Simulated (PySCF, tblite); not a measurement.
# C5H4FGaO: geometry, infrared bands and NMR shifts

What infrared bands and NMR shifts should C5H4FGaO (`C#CC1=[CH][Ga]([F])[O]C1`) show?

Computed with tblite 0.8.0 and PySCF 2.14.0, with density-fitted response routines of our own, on a single molecule in the gas phase. Atoms are numbered from 0 throughout.

### 1 The molecule as given

12 atoms, charge 0, multiplicity 1; geometry from: force field or distance geometry start.

Bonds of the start (Å): C0–C1 1.19, C1–C2 1.49, C2–C3 1.31, C3–Ga4 2.15, Ga4–F5 1.95, Ga4–O6 2.02, O6–C7 1.35, C7–C2 1.46, C0–H8 1.06, C3–H9 1.06, C7–H10 1.14, C7–H11 1.12.

### 2 Optimising the geometry with GFN2-xTB

What the job is given:

```
{"job": {"kind": "relax", "xc": "GFN2-xTB", "basis": "xTB"}, "charge": 0, "multiplicity": 1}
C     -2.955800     0.336700     0.102600
C     -1.768600     0.244700     0.152200
C     -0.290700     0.095800     0.223100
C      0.455800     0.938400     0.901100
Ga     2.392800     0.089900     0.537600
F      3.634900     0.785600    -0.787700
O      1.355500    -1.603900     0.191500
C      0.440300    -0.914300    -0.530100
H     -4.014100     0.416100     0.048200
H      0.235800     1.783500     1.504900
H     -0.347000    -1.662700    -0.883000
H      0.862400    -0.510500    -1.486300
```

Started as:

```sh
OMP_NUM_THREADS=1 python probes_run.py task.json out
```

This one command runs all jobs of the session in turn.

The log of the run:

```text
step      E/eV     max force
  0    -616.87757    3.948
  1    -617.09038    5.115
  2    -617.19716    3.191
  3    -617.31863    0.972
  4    -617.39459    0.801
  5    -617.48976    1.269
  6    -617.52315    0.753
  7    -617.57759    0.635
  8    -617.61197    0.853
  9    -617.63984    0.671
 10    -617.66242    0.626
 11    -617.68640    0.494
 12    -617.71741    0.743
 13    -617.75214    0.617
 14    -617.78543    0.568
 15    -617.81821    0.508
 16    -617.85939    0.659
 17    -617.90682    0.755
 18    -617.94894    0.833
 19    -617.99377    0.912
 20    -618.03464    0.834
 21    -618.01824    1.363
 22    -618.09646    0.788
 23    -618.12748    0.535
 24    -618.18499    0.643
 25    -618.19659    0.432
 26    -618.20653    0.246
 27    -618.21059    0.182
 28    -618.21393    0.176
 29    -618.21731    0.210
 30    -618.22157    0.223
 31    -618.22415    0.128
 32    -618.22515    0.108
 33    -618.22581    0.108
 34    -618.22685    0.118
 35    -618.22837    0.159
 36    -618.22997    0.142
 37    -618.23102    0.079
 38    -618.23158    0.061
 39    -618.23202    0.057
 40    -618.23251    0.063
 41    -618.23292    0.055
 42    -618.23323    0.046
 43    -618.23354    0.062
 44    -618.23398    0.078
 45    -618.23459    0.075
 46    -618.23524    0.057
 47    -618.23579    0.059
 48    -618.23631    0.072
 49    -618.23702    0.084
 50    -618.23797    0.078
 51    -618.23884    0.072
 52    -618.23932    0.054
 53    -618.23955    0.048
 54    -618.23973    0.043
 55    -618.23993    0.039
 56    -618.24008    0.034
 57    -618.24015    0.022
 58    -618.24019    0.017
 59    -618.24024    0.020
 60    -618.24030    0.022
 61    -618.24034    0.020
 62    -618.24038    0.019
 63    -618.24042    0.017
 64    -618.24049    0.017
 65    -618.24056    0.020
 66    -618.24060    0.016
 67    -618.24062    0.010
 68    -618.24064    0.013
 69    -618.24066    0.013
 70    -618.24068    0.011
 71    -618.24070    0.012
 72    -618.24072    0.010
 73    -618.24073    0.008
```

Hardware: 1 thread of Arm Neoverse V2, shared host.

The steps of the relaxation: (not every step is listed)

```csv
step,energy from step 0 (eV),largest force (eV/Å)
0,0.0000,3.9476
1,-0.2128,5.1152
2,-0.3196,3.1909
3,-0.4411,0.9723
4,-0.5170,0.8008
5,-0.6122,1.2692
6,-0.6456,0.7533
7,-0.7000,0.6352
8,-0.7344,0.8533
14,-0.9079,0.5675
20,-1.1571,0.8344
26,-1.3290,0.2458
32,-1.3476,0.1084
38,-1.3540,0.0610
44,-1.3564,0.0783
50,-1.3604,0.0784
56,-1.3625,0.0341
62,-1.3628,0.0187
68,-1.3631,0.0130
69,-1.3631,0.0135
70,-1.3631,0.0112
71,-1.3631,0.0117
72,-1.3632,0.0103
73,-1.3632,0.0079
```

Distances of close pairs at the start and the end, largest changes first:

```csv
bond,before (Å),after (Å),change (Å)
Ga4–F5,1.945,1.749,-0.196
Ga4–O6,2.016,1.820,-0.196
C3–Ga4,2.146,2.016,-0.129
C1–C2,1.487,1.410,-0.077
C2–C7,1.457,1.533,+0.076
C7–H10,1.142,1.099,-0.043
O6–C7,1.354,1.388,+0.033
C7–H11,1.121,1.099,-0.022
```

The final coordinates are the input of the step that follows.

### 3 Harmonic vibrations with GFN2-xTB

What the job is given:

```
{"job": {"kind": "ir", "xc": "GFN2-xTB", "basis": "xTB"}, "charge": 0, "multiplicity": 1}
C     -2.905050     0.340947     0.160558
C     -1.706686     0.260240     0.141393
C     -0.299850     0.166903     0.116787
C      0.519982     0.992672     0.761202
Ga     2.349126     0.290091     0.286034
F      4.072367     0.506227     0.490267
O      1.656111    -1.046606    -0.737279
C      0.270073    -0.980416    -0.725545
H     -3.951935     0.411312     0.179999
H      0.243028     1.828792     1.377707
H     -0.142226    -1.917293    -0.326258
H     -0.103740    -0.853553    -1.750891
```

The log of the run:

```text
mode    cm-1     km/mol
  1      69.0      5.35
  2      90.0     10.91
  3     124.2      1.98
  4     136.5      4.86
  5     194.5     34.85
  6     252.5      3.59
  7     285.5      0.71
  8     386.7     24.19
  9     438.4      5.90
 10     467.2    105.40
 11     489.2      2.86
 12     539.1     43.71
 13     615.4     11.99
 14     658.2      1.91
 15     667.8     31.09
 16     706.6     43.57
 17     840.4      2.24
 18     962.5      0.04
 19     965.6     12.74
 20    1072.7     45.30
 21    1156.7     17.26
 22    1198.0      1.41
 23    1277.8      0.16
 24    1447.4      3.61
 25    1605.3     18.95
 26    2244.4      4.81
 27    2864.6     28.70
 28    2888.6     26.45
 29    3096.0      4.96
 30    3392.6     18.22
```

Hardware: 1 thread of Arm Neoverse V2, shared host.

Which atoms move in the most intense modes:

```csv
cm⁻¹,km/mol,atoms
194,34.9,"O6 44 %, Ga4 11 %, C7 11 %, H10 10 %"
467,105.4,"F5 62 %, Ga4 25 %"
539,43.7,O6 70 %
668,31.1,H8 70 %
707,43.6,"H9 64 %, H8 14 %, C3 12 %"
1073,45.3,"C7 47 %, O6 37 %"
2865,28.7,"H10 46 %, H11 45 %"
2889,26.4,"H11 48 %, H10 48 %"
```

### 4 Nuclear shieldings: PBE0/pcSseg-1

Settings changed since step 3:

```diff
@@ -1,2 +1,2 @@
-{"job": {"kind": "ir", "xc": "GFN2-xTB", "basis": "xTB"}, "charge": 0, "multiplicity": 1}
+{"job": {"kind": "nmr", "xc": "PBE0", "basis": "pcSseg-1"}, "charge": 0, "multiplicity": 1}
 C     -2.905050     0.340947     0.160558
```

Level: GIAO PBE0/pcSseg-1 NMR shielding, non-relativistic, gas phase.

The log of the run:

```text
coarse grid: 53688 points
cycle   1  E = -2291.6939860338  dE =  6.551e-01  |g| = 1.357e+00  |ddm| = 3.890e+00
cycle   2  E = -2291.1043274883  dE =  5.897e-01  |g| = 2.287e+00  |ddm| = 2.866e+00
cycle   3  E = -2291.9035434412  dE = -7.992e-01  |g| = 3.686e-01  |ddm| = 2.285e+00
cycle   4  E = -2291.9280660991  dE = -2.452e-02  |g| = 1.273e-01  |ddm| = 4.774e-01
cycle   5  E = -2291.9304424020  dE = -2.376e-03  |g| = 4.956e-02  |ddm| = 1.344e-01
cycle   6  E = -2291.9309624528  dE = -5.201e-04  |g| = 1.464e-02  |ddm| = 4.729e-02
cycle   7  E = -2291.9310053569  dE = -4.290e-05  |g| = 6.472e-03  |ddm| = 1.370e-02
cycle   8  E = -2291.9310149594  dE = -9.603e-06  |g| = 1.385e-03  |ddm| = 6.118e-03
final grid: 113632 points
cycle   9  E = -2291.9310851969  dE =  5.983e-07  |g| = 2.289e-03  |ddm| = 3.723e-03
cycle  10  E = -2291.9310823826  dE =  2.814e-06  |g| = 4.206e-03  |ddm| = 5.561e-03
cycle  11  E = -2291.9310861406  dE = -3.758e-06  |g| = 5.921e-04  |ddm| = 3.740e-03
cycle  12  E = -2291.9310862151  dE = -7.452e-08  |g| = 7.056e-05  |ddm| = 4.024e-04
cycle  13  E = -2291.9310862162  dE = -1.113e-09  |g| = 2.072e-05  |ddm| = 7.913e-05
cycle  14  E = -2291.9310862163  dE = -8.913e-11  |g| = 4.484e-06  |ddm| = 2.349e-05
converged SCF energy = -2291.9310862163

GIAO shielding tensors (ppm)
atom      isotropic    diamagn.    paramagn.     s11        s22        s33       span
  0 C       88.681     259.475    -170.793     35.836     44.846    185.362    149.526
  1 C      102.844     246.451    -143.607     -3.181      7.892    303.822    307.003
  2 C       27.654     265.495    -237.841    -98.537     30.966    150.534    249.071
  3 C       54.254     252.196    -197.942    -51.612     35.736    178.638    230.250
  4 Ga    1496.561    2639.841   -1143.280   1243.793   1585.118   1660.770    416.977
  5 F      339.947     475.164    -135.216    230.672    360.956    428.214    197.542
  6 O      217.911     398.390    -180.479     -9.302    312.503    350.532    359.834
  7 C      112.008     241.574    -129.566     92.248    104.016    139.761     47.512
  8 H       28.314      34.046      -5.731     24.553     25.165     35.225     10.673
  9 H       24.573      30.759      -6.186     23.443     23.701     26.575      3.131
 10 H       27.005      27.632      -0.627     21.510     26.809     32.695     11.185
 11 H       27.000      27.636      -0.637     21.500     26.818     32.682     11.182
```

Wall time 23 s (1 thread of Arm Neoverse V2, shared host); peak memory 0.76 GiB.

The references, computed at this level on geometries of the same kind, shield at (ppm): ¹H TMS 31.72, ¹³C TMS 186.9, ¹⁹F CFCl3 170.9, ¹⁷O H2O 336.1. Their shielding less the atom's gives the shift. The references are single molecules in the gas phase, so shifts against H2O, NH3, PH3, H3PO4 or CFCl3 are not on the usual liquid scales and can be off by tens of ppm. Atoms listed in one row are averaged.

```csv
atoms,environment,σ (ppm),δ (ppm)
C2,fully substituted alkene carbon,27.7,159.3
C3,alkene CH,54.3,132.7
C0,terminal alkyne carbon,88.7,98.2
C1,alkyne carbon,102.8,84.1
C7,allylic sp3 CH2 bonded to O,112.0,74.9
H9,hydrogen on an alkene CH,24.57,7.14
"H10, H11",hydrogen on an allylic sp3 CH2 bonded to O,27.00,4.71
H8,hydrogen on a terminal alkyne carbon,28.31,3.40
Ga4,"Ga bonded to C, F, O, in a 5-membered ring",1497,–
F5,fluorine bonded to Ga,339.9,-169.0
O6,"oxygen bonded to C, Ga, in a 5-membered ring",217.9,118.2
```

The run also stored atomic charges by several schemes (e):

```csv
atoms,Mulliken,IAO,Hirshfeld,ESP fit
C0,-0.38,-0.21,-0.09,-0.34
C1,0.46,-0.03,-0.04,-0.15
C2,-0.38,0.00,0.01,0.45
C3,-0.35,-0.42,-0.16,-0.82
Ga4,1.17,1.11,0.62,1.06
F5,-0.49,-0.51,-0.29,-0.42
O6,-0.69,-0.60,-0.28,-0.51
C7,0.25,-0.04,-0.01,-0.11
```

Mayer bond orders: C0–C1 2.30, C1–C2 1.02, C2–C3 1.73, C3–Ga4 0.89, Ga4–F5 0.85, Ga4–O6 0.84, O6–C7 0.97, C7–C2 0.99.

Ring of atoms C2, C3, Ga4, O6, C7: NICS(0) -7.2, NICS(1) -5.0, NICS(1)zz -8.4 ppm (means of both faces).

### 5 What came out

```
                                                              quantity                               value
                             strongest single infrared mode (GFN2-xTB)                467 cm⁻¹, 105 km/mol
                                          zero-point energy (GFN2-xTB)                       44.5 kcal/mol
                                ¹³C shifts against TMS (PBE0/pcSseg-1)  159.3, 132.7, 98.2, 84.1, 74.9 ppm
¹H shifts against TMS (PBE0/pcSseg-1, means over atoms taken as alike)                7.14, 4.71, 3.40 ppm
                              ¹⁹F shifts against CFCl3 (PBE0/pcSseg-1)                          -169.0 ppm
                                ¹⁷O shifts against H2O (PBE0/pcSseg-1)                           118.2 ppm
                                      shieldings of Ga (PBE0/pcSseg-1)                      Ga4 1496.6 ppm
```

The optimisation took 73 steps and gained 1.363 eV; among the close pairs (by a distance rule), Ga4–F5 changed most, from 1.945 to 1.749 Å. All 30 modes are real, so the xTB geometry is a minimum. The strongest single mode, at 467 cm⁻¹, moves mainly F5. Unscaled tight-binding wavenumbers are off by several per cent, some by more. Its intensities can rank the bands wrongly. The most deshielded hydrogen is H9 (hydrogen on an alkene CH), at 7.14 ppm: olefinic region. At PBE0/pcSseg-1: Shielding is most anisotropic at Ga4 (span 417 ppm, paramagnetic term -1143 ppm). Spin-orbit coupling is left out, which matters for shieldings and couplings at and beside the heavy atoms.
